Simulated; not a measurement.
# Cu4W: from a guess to a relaxed structure, part 2 of 4

Where does this trial cell of Cu4W go when cell and atoms are let free?

DFT PBE, scalar-relativistic, plane waves, PAW. The steps go on from the part before.

### 3 Coarse relaxation

input.yaml

```yaml
crystal:
  lattice:
    - [3.54603797, 0.0, 0.0]
    - [-1.77301898, 3.07095896, 0.0]
    - [0.0, 0.0, 7.56263472]
  atoms:
    - { symbol: Cu, position: [0.0, 0.0, 0.72446987] }
    - { symbol: Cu, position: [0.0, 0.0, 0.27553013] }
    - { symbol: Cu, position: [0.33333333, 0.66666667, 0.5] }
    - { symbol: Cu, position: [0.66666667, 0.33333333, 0.5] }
    - { symbol: W, position: [0.0, 0.0, 0.0] }
basis:
  ecutwfc: 420
kpoints:
  mp_grid: { grid: [6, 6, 2] }
hamiltonian:
  xc: pbe
scf:
  occupations: { method: gaussian, width: 0.1 }
  lower_state_search: "off"
output:
  forces: true
  stress: true
  eigenvalues: true
relax:
  adjacent_minimum: "off"
  f_tol: 0.04
  max_steps: 70
  cell: { stress_tol: 0.4 }
```

Started as:

```console
dft run input.yaml --threads 1 --pin off --max-ram 2560MiB --backend cpu --events-out ev --progress --plain --runs-dir out
```

Output:

```text
Warning: RAYON_NUM_THREADS=1 ignored (pool sized by the plan → 1); use --threads N
Engine: dft, x86_64-unknown-linux-gnu
Pseudopotentials: kind: paw
Pseudopotential: Cu, paw, valence charge 19, recommended cutoff 420 eV (normal), Cu.paw
Pseudopotential: W, paw, valence charge 14, recommended cutoff 420 eV (normal), W.paw
Functional definition: PBE
  parameter kappa = 0.804
  parameter beta = 0.06672455060314922
  exchange = pbe_x(kappa = kappa, mu = beta*pi^2/3)
  correlation = pbe_c(beta = beta)
Crystal: 5 atoms, lattice volume = 82.355 Å³
Basis set: ecut = 420 eV, 1555 PW (Γ), exchange–correlation on 48×48×108 points (8 copies of the dense FFT grid, shifted against one another)
Bands: 54, of which v1, the nominal top of the filled ones, is band 45 counted from 1 (44 counted from 0)
Symmetry: 24 space group operations
Space group: P6/mmm (ITA 191), of the structure as read, at distance tolerance 4.4e-5 Å
k-points: 14 of 72
Non-local potential: Cu, projectors of the file, l = 0: 3, l = 1: 2, l = 2: 3, l = 3: 1
Non-local potential: W, projectors of the file, l = 0: 3, l = 1: 2, l = 2: 2, l = 3: 1
PAW form: soft (Blöchl's): semilocal exchange-correlation on the pseudo side does not see the compensation charge
PAW one-centre angular grid: Cu, 590 points (default); XC on 64 Gauss nodes
PAW one-centre angular grid: W, 590 points (default); XC on 64 Gauss nodes
Initial density: superposition of atomic densities (neutral atoms: chi_scale 0, normalization atom), corrected by the library's trained network
Initial wavefunctions: pseudopotential atomic-orbital guess
Functional: x = pbe(κ = 0.804, μ = 0.2195149727645171), c = pbe(β = 0.06672455060314922)
SCF iter   1: F=—  HF=-36876.026205 eV  |F-HF|=—  |Δ(HF+E_count)|=         —  Δρ=1.19e-2  dr2=1.21e-1  ethr=1.77e-3  ⟨swp⟩=6.0  Hψ=2702  notcnv=0
preconditioner: auto → Kerker (q_TF=auto, 2.769 Å⁻¹)  [metal: Δε(μ)=0.027 eV  Ē_g=6.990 eV  σ=0.100 eV  W_gap=0.15  n_scr=36 (ndim 8)  ℏωp=28.9 eV  f_vac=0.000  D(μ)=4.61/eV (n_scr^D=36)]
SCF iter   2: F=—  HF=-36876.013940 eV  |F-HF|=—  |Δ(HF+E_count)|=   1.23e-2  Δρ=4.06e-3  dr2=2.17e-2  ethr=1.35e-4  ⟨swp⟩=1.9  Hψ=979  notcnv=0  defer=2
SCF iter   3: F=—  HF=-36876.009615 eV  |F-HF|=—  |Δ(HF+E_count)|=   4.32e-3  Δρ=2.87e-3  dr2=1.08e-2  ethr=2.41e-5  ⟨swp⟩=2.6  Hψ=1237  notcnv=0  defer=2
SCF iter   4: F=—  HF=-36876.008188 eV  |F-HF|=—  |Δ(HF+E_count)|=   1.43e-3  Δρ=6.49e-4  dr2=7.12e-4  ethr=1.20e-5  ⟨swp⟩=1.9  Hψ=832  notcnv=0  defer=2
SCF iter   5: F=—  HF=-36876.008176 eV  |F-HF|=—  |Δ(HF+E_count)|=   1.14e-5  Δρ=3.82e-4  dr2=1.46e-4  ethr=7.92e-7  ⟨swp⟩=2.0  Hψ=1072  notcnv=0  defer=2
SCF iter   6: F=—  HF=-36876.008152 eV  |F-HF|=—  |Δ(HF+E_count)|=   2.42e-5  Δρ=2.35e-4  dr2=2.83e-5  ethr=1.62e-7  ⟨swp⟩=2.0  Hψ=1107  notcnv=0  defer=2
SCF iter   7: F=—  HF=-36876.008158 eV  |F-HF|=—  |Δ(HF+E_count)|=   5.96e-6  Δρ=5.52e-5  dr2=6.45e-6  ethr=3.15e-8  ⟨swp⟩=2.0  Hψ=1077  notcnv=0  defer=2
SCF iter   8: F=—  HF=-36876.008158 eV  |F-HF|=—  |Δ(HF+E_count)|=   3.05e-7  Δρ=2.43e-5  dr2=1.09e-6  ethr=7.17e-9  ⟨swp⟩=2.1  Hψ=1048  notcnv=0  defer=2
SCF iter   9: F=-36876.008158 eV  HF=-36876.008158 eV  |F-HF|=2.32e-8  |Δ(HF+E_count)|=   1.26e-7  Δρ=7.70e-6  dr2=8.13e-8  ethr=1.11e-10  ⟨swp⟩=7.8  Hψ=3533  notcnv=0
SCF 1 converged in 9 iterations: F = -36876.008158 eV  dr2 = 8.13e-8
relax step   1: F+E_penalty+E_count = -36876.00815769 eV  Δ(F+E_penalty+E_count) = +0.000e0 eV  max|allowed force component| = 5.780e0 eV/Å  Δτ_max = 0.0000 Å  P = +14.718 GPa  Ω = 82.355 Å³  (9 SCF iters, dr2 threshold 1.00e-7 eV, accepted)
Crystal: 5 atoms, lattice volume = 88.355 Å³
Basis set: ecut = 420 eV, 1705 PW (Γ), exchange–correlation on 48×48×108 points (8 copies of the dense FFT grid, shifted against one another)
Initial density: handed on by an earlier stage of this run
Initial wavefunctions: those handed on with the density
iter 1 solved again at ethr=2.15e-3 eV; its pass at ethr=3.10e-3 eV (dr2=1.93e0 eV) is discarded
SCF iter   1: F=—  HF=-36877.734226 eV  |F-HF|=—  |Δ(HF+E_count)|=         —  Δρ=3.55e-2  dr2=1.93e0  ethr=2.15e-3  ⟨swp⟩=1.1  Hψ=3357  notcnv=0
preconditioner: auto → LDOS  [metal: Δε(μ)=0.072 eV  Ē_g=6.725 eV  σ=0.100 eV  W_gap=0.39  n_scr=36 (ndim 8)  ℏωp=27.9 eV  f_vac=0.013  D(μ)=4.99/eV (n_scr^D=48)  β→1.0]
SCF iter   2: F=—  HF=-36877.691571 eV  |F-HF|=—  |Δ(HF+E_count)|=   4.27e-2  Δρ=3.84e-2  dr2=7.50e-1  ethr=2.14e-3  ⟨swp⟩=2.8  Hψ=1257  notcnv=0
SCF iter   3: F=—  HF=-36877.559832 eV  |F-HF|=—  |Δ(HF+E_count)|=   1.32e-1  Δρ=1.18e-2  dr2=8.73e-2  ethr=8.33e-4  ⟨swp⟩=2.0  Hψ=1314  notcnv=0  defer=31
SCF iter   4: F=—  HF=-36877.544141 eV  |F-HF|=—  |Δ(HF+E_count)|=   1.57e-2  Δρ=3.20e-3  dr2=1.18e-2  ethr=9.70e-5  ⟨swp⟩=2.0  Hψ=1147  notcnv=0  defer=31
SCF iter   5: F=—  HF=-36877.543605 eV  |F-HF|=—  |Δ(HF+E_count)|=   5.36e-4  Δρ=1.96e-3  dr2=2.26e-3  ethr=1.31e-5  ⟨swp⟩=2.0  Hψ=996  notcnv=0  defer=31
SCF iter   6: F=—  HF=-36877.543314 eV  |F-HF|=—  |Δ(HF+E_count)|=   2.90e-4  Δρ=3.44e-4  dr2=9.61e-5  ethr=2.51e-6  ⟨swp⟩=2.0  Hψ=1031  notcnv=0  defer=31
SCF iter   7: F=—  HF=-36877.543288 eV  |F-HF|=—  |Δ(HF+E_count)|=   2.61e-5  Δρ=1.54e-4  dr2=3.67e-5  ethr=1.07e-7  ⟨swp⟩=2.0  Hψ=1010  notcnv=0  defer=31
SCF iter   8: F=—  HF=-36877.543292 eV  |F-HF|=—  |Δ(HF+E_count)|=   3.35e-6  Δρ=7.69e-5  dr2=5.21e-6  ethr=4.08e-8  ⟨swp⟩=1.2  Hψ=728  notcnv=0  defer=31
SCF iter   9: F=—  HF=-36877.543293 eV  |F-HF|=—  |Δ(HF+E_count)|=   1.09e-6  Δρ=3.78e-5  dr2=8.76e-7  ethr=5.79e-9  ⟨swp⟩=2.0  Hψ=1071  notcnv=0  defer=31
SCF iter  10: F=-36877.543293 eV  HF=-36877.543293 eV  |F-HF|=1.10e-7  |Δ(HF+E_count)|=   2.01e-8  Δρ=1.23e-5  dr2=9.86e-8  ethr=5.56e-10  ⟨swp⟩=8.9  Hψ=2797  notcnv=0
SCF 2 converged in 10 iterations: F = -36877.543293 eV  dr2 = 9.86e-8
relax step   2: F+E_penalty+E_count = -36877.54329268 eV  Δ(F+E_penalty+E_count) = -1.535e0 eV  max|allowed force component| = 1.405e0 eV/Å  Δτ_max = 0.1954 Å  P = +1.035 GPa  Ω = 88.355 Å³  energy of the carried Pulay correction = -2.587e-3 eV  (10 SCF iters, dr2 threshold 5.00e-7 eV, accepted)
Crystal: 5 atoms, lattice volume = 88.459 Å³
Basis set: ecut = 420 eV, 1729 PW (Γ), exchange–correlation on 48×48×108 points (8 copies of the dense FFT grid, shifted against one another)
iter 1 solved again at ethr=2.17e-4 eV; its pass at ethr=3.10e-3 eV (dr2=1.96e-1 eV) is discarded
SCF iter   1: F=—  HF=-36877.794407 eV  |F-HF|=—  |Δ(HF+E_count)|=         —  Δρ=1.19e-2  dr2=1.94e-1  ethr=2.17e-4  ⟨swp⟩=1.1  Hψ=3280  notcnv=0
preconditioner: auto → LDOS  [metal: Δε(μ)=0.051 eV  Ē_g=6.498 eV  σ=0.100 eV  W_gap=0.28  n_scr=36 (ndim 8)  ℏωp=27.9 eV  f_vac=0.022  D(μ)=4.81/eV (n_scr^D=36)  β→1.0]
SCF iter   2: F=—  HF=-36877.776578 eV  |F-HF|=—  |Δ(HF+E_count)|=   1.78e-2  Δρ=9.90e-3  dr2=5.24e-2  ethr=2.15e-4  ⟨swp⟩=2.0  Hψ=1442  notcnv=0
SCF iter   3: F=—  HF=-36877.776976 eV  |F-HF|=—  |Δ(HF+E_count)|=   3.99e-4  Δρ=1.02e-2  dr2=4.96e-2  ethr=5.82e-5  ⟨swp⟩=2.0  Hψ=1484  notcnv=0
SCF iter   4: F=—  HF=-36877.764880 eV  |F-HF|=—  |Δ(HF+E_count)|=   1.21e-2  Δρ=2.33e-3  dr2=3.39e-3  ethr=5.51e-5  ⟨swp⟩=2.0  Hψ=1156  notcnv=0
SCF iter   5: F=—  HF=-36877.764231 eV  |F-HF|=—  |Δ(HF+E_count)|=   6.49e-4  Δρ=7.52e-4  dr2=4.53e-4  ethr=3.77e-6  ⟨swp⟩=2.0  Hψ=1030  notcnv=0
SCF iter   6: F=—  HF=-36877.764156 eV  |F-HF|=—  |Δ(HF+E_count)|=   7.44e-5  Δρ=2.06e-4  dr2=7.35e-5  ethr=5.04e-7  ⟨swp⟩=2.0  Hψ=1032  notcnv=0
SCF iter   7: F=—  HF=-36877.764151 eV  |F-HF|=—  |Δ(HF+E_count)|=   5.22e-6  Δρ=8.99e-5  dr2=1.22e-5  ethr=8.17e-8  ⟨swp⟩=1.5  Hψ=730  notcnv=0
SCF iter   8: F=-36877.764151 eV  HF=-36877.764151 eV  |F-HF|=1.74e-7  |Δ(HF+E_count)|=   1.57e-7  Δρ=2.08e-5  dr2=4.12e-7  ethr=5.56e-10  ⟨swp⟩=7.6  Hψ=3319  notcnv=0
SCF 3 converged in 8 iterations: F = -36877.764151 eV  dr2 = 4.12e-7
relax step   3: F+E_penalty+E_count = -36877.76415118 eV  Δ(F+E_penalty+E_count) = -2.209e-1 eV  max|allowed force component| = 5.257e-1 eV/Å  Δτ_max = 0.1125 Å  P = +0.978 GPa  Ω = 88.459 Å³  energy of the carried Pulay correction = -2.631e-3 eV  (8 SCF iters, dr2 threshold 5.00e-7 eV, accepted)
[... 14 lines left out ...]
relax step   4: F+E_penalty+E_count = -36877.80620538 eV  Δ(F+E_penalty+E_count) = -4.205e-2 eV  max|allowed force component| = 8.997e-2 eV/Å  Δτ_max = 0.0889 Å  P = -0.584 GPa  Ω = 90.656 Å³  energy of the carried Pulay correction = -3.532e-3 eV  (9 SCF iters, dr2 threshold 5.00e-7 eV, accepted)
[... 13 lines left out ...]
relax step   5: F+E_penalty+E_count = -36877.81215077 eV  Δ(F+E_penalty+E_count) = -5.945e-3 eV  max|allowed force component| = 1.066e-2 eV/Å  Δτ_max = 0.0178 Å  P = +0.413 GPa  Ω = 89.496 Å³  energy of the carried Pulay correction = -3.059e-3 eV  (8 SCF iters, dr2 threshold 5.00e-7 eV, accepted)
[... 11 lines left out ...]
relax step   6: F+E_penalty+E_count = -36877.81243344 eV  Δ(F+E_penalty+E_count) = -2.827e-4 eV  max|allowed force component| = 2.635e-3 eV/Å  Δτ_max = 0.0003 Å  P = -0.081 GPa  Ω = 89.956 Å³  energy of the carried Pulay correction = -3.248e-3 eV  (7 SCF iters, dr2 threshold 4.68e-7 eV, accepted)
Basis set: ecut = 420 eV, 1765 PW (Γ), exchange–correlation on 54×54×100 points (8 copies of the dense FFT grid, shifted against one another)
Initial wavefunctions: pseudopotential atomic-orbital guess (no wavefunctions were taken with the density)
iter 1 solved again at ethr=1.30e-7 eV; its pass at ethr=3.10e-3 eV (dr2=1.17e-4 eV) is discarded
SCF iter   1: F=—  HF=-36877.804927 eV  |F-HF|=—  |Δ(HF+E_count)|=         —  Δρ=1.52e-3  dr2=5.74e-5  ethr=1.30e-7  ⟨swp⟩=3.9  Hψ=4493  notcnv=0
preconditioner: auto → LDOS  [metal: Δε(μ)=0.033 eV  Ē_g=6.351 eV  σ=0.100 eV  W_gap=0.18  n_scr=36 (ndim 8)  ℏωp=27.7 eV  f_vac=0.032  D(μ)=5.22/eV (n_scr^D=48)  β→1.0]
SCF iter   2: F=—  HF=-36877.816733 eV  |F-HF|=—  |Δ(HF+E_count)|=   1.18e-2  Δρ=5.09e-4  dr2=2.02e-4  ethr=6.37e-8  ⟨swp⟩=2.1  Hψ=1274  notcnv=0
SCF iter   3: F=—  HF=-36877.816727 eV  |F-HF|=—  |Δ(HF+E_count)|=   5.47e-6  Δρ=4.06e-4  dr2=7.69e-5  ethr=6.37e-8  ⟨swp⟩=2.0  Hψ=1383  notcnv=0
SCF iter   4: F=—  HF=-36877.816695 eV  |F-HF|=—  |Δ(HF+E_count)|=   3.16e-5  Δρ=4.30e-5  dr2=1.92e-6  ethr=6.37e-8  ⟨swp⟩=2.0  Hψ=1089  notcnv=0
SCF iter   5: F=—  HF=-36877.816691 eV  |F-HF|=—  |Δ(HF+E_count)|=   4.38e-6  Δρ=5.88e-5  dr2=2.48e-6  ethr=2.13e-9  ⟨swp⟩=2.0  Hψ=1224  notcnv=0
SCF iter   6: F=—  HF=-36877.816691 eV  |F-HF|=—  |Δ(HF+E_count)|=   1.02e-7  Δρ=1.83e-5  dr2=6.00e-7  ethr=2.13e-9  ⟨swp⟩=2.0  Hψ=943  notcnv=0
SCF iter   7: F=—  HF=-36877.816691 eV  |F-HF|=—  |Δ(HF+E_count)|=   1.08e-7  Δρ=3.90e-6  dr2=2.21e-8  ethr=6.67e-10  ⟨swp⟩=1.3  Hψ=761  notcnv=0
SCF iter   8: F=-36877.816691 eV  HF=-36877.816691 eV  |F-HF|=7.13e-10  |Δ(HF+E_count)|=   1.97e-9  Δρ=1.28e-6  dr2=1.72e-9  ethr=3.56e-12  ⟨swp⟩=3.1  Hψ=3026  notcnv=0
SCF 7 converged in 8 iterations: F = -36877.816691 eV  dr2 = 1.72e-9
relax step   7: F+E_penalty+E_count = -36877.81669124 eV  Δ(F+E_penalty+E_count) = -4.258e-3 eV  max|allowed force component| = 1.510e-3 eV/Å  Δτ_max = 0.0000 Å  P = -0.023 GPa  Ω = 89.956 Å³  stress off target by 1.54e-1 GPa  SCF on the basis re-selected at this cell (its energy is not comparable with the rows above)  (8 SCF iters)
basis re-selected at this cell: Δ(F+E_penalty+E_count) = -4.258e-3 eV, ΔP = +0.058 GPa vs the last step (what re-selecting the basis moved, of the pressure what is left beyond the Pulay correction that the steps carried, after the strain that the cell walked since its last selection, with what the two solves' SCF thresholds leave and, on support functions, any second-order correction that the steps lacked; it is no measure of the basis error at this ecutwfc). The dense FFT grid was sized anew with the basis: this SCF ran on 27×27×50 points, the steps before it on 24×24×54, so part of this shift can come from that change (see relax.cell in the input reference). This SCF's stress stands 1.54e-1 GPa from its target on what of the cell is left free (relax.cell.stress_tol is 4.00e-1 GPa) and its largest allowed force component is 1.51e-3 eV/Å (relax.f_tol is 4.00e-2 eV/Å): within both
SCF converged after 8 iterations
Free energy (F): -36877.816691 eV
Harris-Foulkes:  -36877.816691 eV  (|F-HF|=7.13e-10)
Internal energy: -36877.790560 eV  (E = F + TS)
E sigma→0 (E₀):  -36877.803626 eV
Entropy (-TS):   -0.026131 eV (-5.226 meV/atom)
Fermi energy:    11.507195 eV
--- Per-component energies (eV) ---
  E_band       = -2078.750653
  E_kinetic    = 1638.922720
  E_local      = -27886.076068  (includes V_loc(G=0)·N_el)
  E_nonlocal   = 1561.501652
  E_hartree    = 12612.374652
  E_xc         = -617.586300
  E_vxc        = -690.977503  (∫ρ·V_xc dr)
  E_paw        = -15211.244152  (= ΣΔE_a)
  E_vpaw       = -1926.874664  (= ΣTr[D̂ρ^β])
  E_aug_tail   = 0.001070  (compensation charges beyond the density's cutoff)
  E_ewald      = -8975.684134
  E_smearing   = -0.026131  (= −TS)
  E_closure    = -0.000000  (closes the sum)
  Σ components = -36877.816691   (vs F -36877.816691, Δ=0.00e0)
--- Forces (eV/Å), atoms counted from 1 ---
  atom   1  Cu     0.00000000     0.00000000     0.00151003
  atom   2  Cu     0.00000000     0.00000000    -0.00151003
  atom   3  Cu     0.00000000    -0.00000000     0.00000000
  atom   4  Cu    -0.00000000     0.00000000     0.00000000
  atom   5  W      0.00000000    -0.00000000     0.00000000
  max |Σ_I F_I| component: 9.25e-18 eV/Å
--- Stress (GPa, compression-positive) ---
        0.042417      -0.000000       0.000000
        0.000000       0.042417       0.000000
        0.000000       0.000000      -0.153978
  P = ⅓ Tr σ = -0.0230 GPa (-0.230 kbar)
--- Band table (eV; the first three rows and the last of 14) ---
  k-point 0: bands = ["-101.2911", "-101.2868", "-101.2572", "-101.1934", "-62.9474", "-58.8509", "-58.8278", "-58.8096", "-58.8096", "-58.6040", "-58.6040", "-58.5628", "-58.5628", "-58.5396", "-58.5396", "-58.4614", "-58.4103", "-27.1081", "-27.0732", "-27.0732", "2.9782", "6.8938", "6.9501", "6.9501", "7.2866", "7.3729", "7.3729", "7.5014", "7.8745", "7.8745", "8.4021", "8.4021", "8.6788", "8.6788", "8.7567", "9.1904", "9.3939", "9.3939", "9.4362", "9.4362", "9.4745", "9.5563", "9.5563", "10.9507", "11.5082", "11.5082", "12.3464", "12.3464", "16.3825", "18.6475", "18.6475", "19.0485", "19.0485", "20.3676"]
  k-point 1: bands = ["-101.2911", "-101.2868", "-101.2572", "-101.1934", "-62.9474", "-58.8520", "-58.8267", "-58.8096", "-58.8096", "-58.6040", "-58.6040", "-58.5628", "-58.5628", "-58.5396", "-58.5396", "-58.4614", "-58.4103", "-27.1081", "-27.0732", "-27.0732", "3.0943", "6.2110", "6.9235", "6.9235", "7.2630", "7.3684", "7.3684", "7.8759", "7.8775", "7.8775", "8.5270", "8.5270", "8.5638", "8.6905", "8.6905", "9.2052", "9.2052", "9.3804", "9.4747", "9.5342", "9.5342", "9.5439", "9.5439", "11.5100", "11.5100", "12.2941", "12.2941", "12.4342", "13.9545", "19.0290", "19.0290", "19.4315", "19.4315", "20.6664"]
  k-point 2: bands = ["-101.2904", "-101.2867", "-101.2540", "-101.1973", "-62.9471", "-58.8525", "-58.8276", "-58.8157", "-58.7987", "-58.6020", "-58.5958", "-58.5652", "-58.5628", "-58.5513", "-58.5417", "-58.4563", "-58.4133", "-27.1070", "-27.0827", "-27.0757", "3.3771", "6.6255", "6.9847", "7.2150", "7.3271", "7.4023", "7.4454", "7.6423", "7.9084", "7.9853", "8.4085", "8.4830", "8.6338", "8.6539", "8.9054", "9.1914", "9.2377", "9.2578", "9.3835", "9.4602", "9.5261", "9.7140", "9.7564", "10.9885", "11.3236", "11.8052", "12.2310", "12.2867", "15.2704", "16.3842", "16.6909", "19.1467", "20.0108", "20.7312"]
  k-point 13: bands = ["-101.2887", "-101.2868", "-101.2264", "-101.2264", "-62.9462", "-58.8791", "-58.8256", "-58.8088", "-58.7007", "-58.7007", "-58.5673", "-58.5673", "-58.5592", "-58.5592", "-58.5525", "-58.4320", "-58.4320", "-27.1034", "-27.1002", "-27.1002", "5.7818", "6.5807", "6.5807", "7.0665", "7.7089", "7.7089", "7.7811", "8.0299", "8.0299", "8.0443", "8.4753", "8.4753", "8.6620", "8.6620", "8.9164", "8.9164", "9.1108", "9.6422", "9.6422", "9.6515", "9.7974", "9.7974", "10.1796", "10.6216", "11.1647", "11.1647", "12.4425", "12.4425", "13.2716", "14.1792", "14.1792", "14.9731", "17.6715", "17.6715"]
--- Relaxed structure (6 steps of the walk, 6 accepted, 1 SCFs on fresh bases) ---
  F+E_penalty+E_count = -36877.81669124 eV   max|allowed force component| = 1.510e-3 eV/Å   (the final SCF, on the basis selected at the relaxed cell)
  cell:  # Å, volume = 89.9557 Å³
    - [3.7459045452100455, -3.049458284645321e-9, 0.0]
    - [-1.8729522699641143, 3.244048497828223, 0.0]
    - [0.0, 0.0, 7.402608815338131]
  atoms:
    - { symbol: Cu, position: [-2.180768403933108e-34, -2.6235475742816456e-34, 0.6743183414964792] }
    - { symbol: Cu, position: [4.639207997718127e-34, 3.4127023244152963e-34, 0.32568165850352054] }
    - { symbol: Cu, position: [0.33333333333333337, 0.6666666666666667, 0.5] }
    - { symbol: Cu, position: [0.6666666666666666, 0.33333333333333337, 0.5] }
    - { symbol: W, position: [9.535050610712973e-35, 2.1061547252177636e-34, -1.3762850172222575e-18] }
```

Run time: 15 s. Hardware: 1 thread of Intel Xeon 6975P-C (Granite Rapids), shared host; peak memory 0.42 GiB.

Step by step:

```csv
step,energy from step 1 (eV/cell),largest force component (eV/Å),pressure (GPa),volume (Å³)
1,0.0000,5.7798,14.72,82.36
2,-1.5351,1.4051,1.04,88.35
3,-1.7560,0.5257,0.98,88.46
4,-1.7980,0.0900,-0.58,90.66
5,-1.8040,0.0107,0.41,89.50
6,-1.8043,0.0026,-0.08,89.96
7,-1.8085,0.0015,-0.02,89.96
```

Step 1 is the start. Step 7 repeats the geometry before it on a plane-wave basis chosen anew for that cell, so its energy need not be comparable with the rows above.

|  | before | after | change |
| --- | --- | --- | --- |
| a (Å) | 3.546 | 3.746 | +5.6 % |
| b (Å) | 3.546 | 3.746 | +5.6 % |
| c (Å) | 7.563 | 7.403 | -2.1 % |
| volume (Å³/atom) | 16.47 | 17.99 | +9.2 % |
| shortest distance (Å) | 2.047 | 2.163 | +5.6 % |
| space group (0.01 Å) | P6/mmm | P6/mmm | same |

Forces and stress were held to the start's 24 operations: a distortion of lower symmetry was not tested.

### 4 Coarse relaxation, continued

The end of the coarse run is made exact in the group found at a tolerance of 0.06 Å and reduced to its primitive cell.

input.yaml

```yaml
crystal:
  lattice:
    - [3.7459045452, 0.0, 0.0]
    - [-1.8729522726, 3.2440484963, 0.0]
    - [0.0, 0.0, 7.4026088153]
  atoms:
    - { symbol: Cu, position: [0.0, 0.0, 0.6743183415] }
    - { symbol: Cu, position: [0.0, 0.0, 0.3256816585] }
    - { symbol: Cu, position: [0.3333333333, 0.6666666667, 0.5] }
    - { symbol: Cu, position: [0.6666666667, 0.3333333333, 0.5] }
    - { symbol: W, position: [0.0, 0.0, 0.0] }
basis:
  ecutwfc: 420
kpoints:
  mp_grid: { grid: [6, 6, 4] }
hamiltonian:
  xc: pbe
scf:
  occupations: { method: gaussian, width: 0.1 }
  lower_state_search: "off"
output:
  forces: true
  stress: true
  eigenvalues: true
relax:
  adjacent_minimum: "off"
  f_tol: 0.04
  max_steps: 70
  cell: { stress_tol: 0.4 }
```

Started as:

```console
dft run input.yaml --threads 1 --pin off --max-ram 2560MiB --backend cpu --events-out ev --progress --plain --runs-dir out
```

Output, shortened:

```text
Warning: RAYON_NUM_THREADS=1 ignored (pool sized by the plan → 1); use --threads N
[...]
[... 4 set-up lines as earlier in the session ...]
[...]
Crystal: 5 atoms, lattice volume = 89.956 Å³
[...]
  cell:  # Å, volume = 89.9557 Å³
    - [3.7459045452030058, 0.0, 0.0]
    - [-1.8729522726015029, 3.2440484962973968, 0.0]
    - [0.0, 0.0, 7.4026088153]
  atoms:
    - { symbol: Cu, position: [0.0, 0.0, 0.6743183415000001] }
    - { symbol: Cu, position: [0.0, 0.0, 0.3256816585] }
    - { symbol: Cu, position: [0.33333333333333337, 0.6666666666666669, 0.5] }
    - { symbol: Cu, position: [0.6666666666666669, 0.3333333333333333, 0.5] }
    - { symbol: W, position: [0.0, 0.0, 0.0] }
```

Run time: 5.9 s. Hardware: 1 thread of Intel Xeon 6975P-C (Granite Rapids), shared host; peak memory 0.44 GiB.

The steps of the relaxation:

| step | energy from step 1 (eV/cell) | largest force component (eV/Å) | pressure (GPa) | volume (Å³) |
| --- | --- | --- | --- | --- |
| 1 | 0.0000 | 0.0088 | 0.04 | 89.96 |
| 2 | 0.0000 | 0.0088 | 0.04 | 89.96 |

Step 1 is the start. Step 2 repeats the geometry before it on a plane-wave basis chosen anew for that cell, so its energy need not be comparable with the rows above.

|  | before | after | change |
| --- | --- | --- | --- |
| a (Å) | 3.746 | 3.746 | 0.0 % |
| b (Å) | 3.746 | 3.746 | 0.0 % |
| c (Å) | 7.403 | 7.403 | 0.0 % |
| volume (Å³/atom) | 17.99 | 17.99 | 0.0 % |
| shortest distance (Å) | 2.163 | 2.163 | 0.0 % |
| space group (0.01 Å) | P6/mmm | P6/mmm | same |

Forces and stress were held to the start's 24 operations: a distortion of lower symmetry was not tested.

(Part 2 of 4 ends here.)
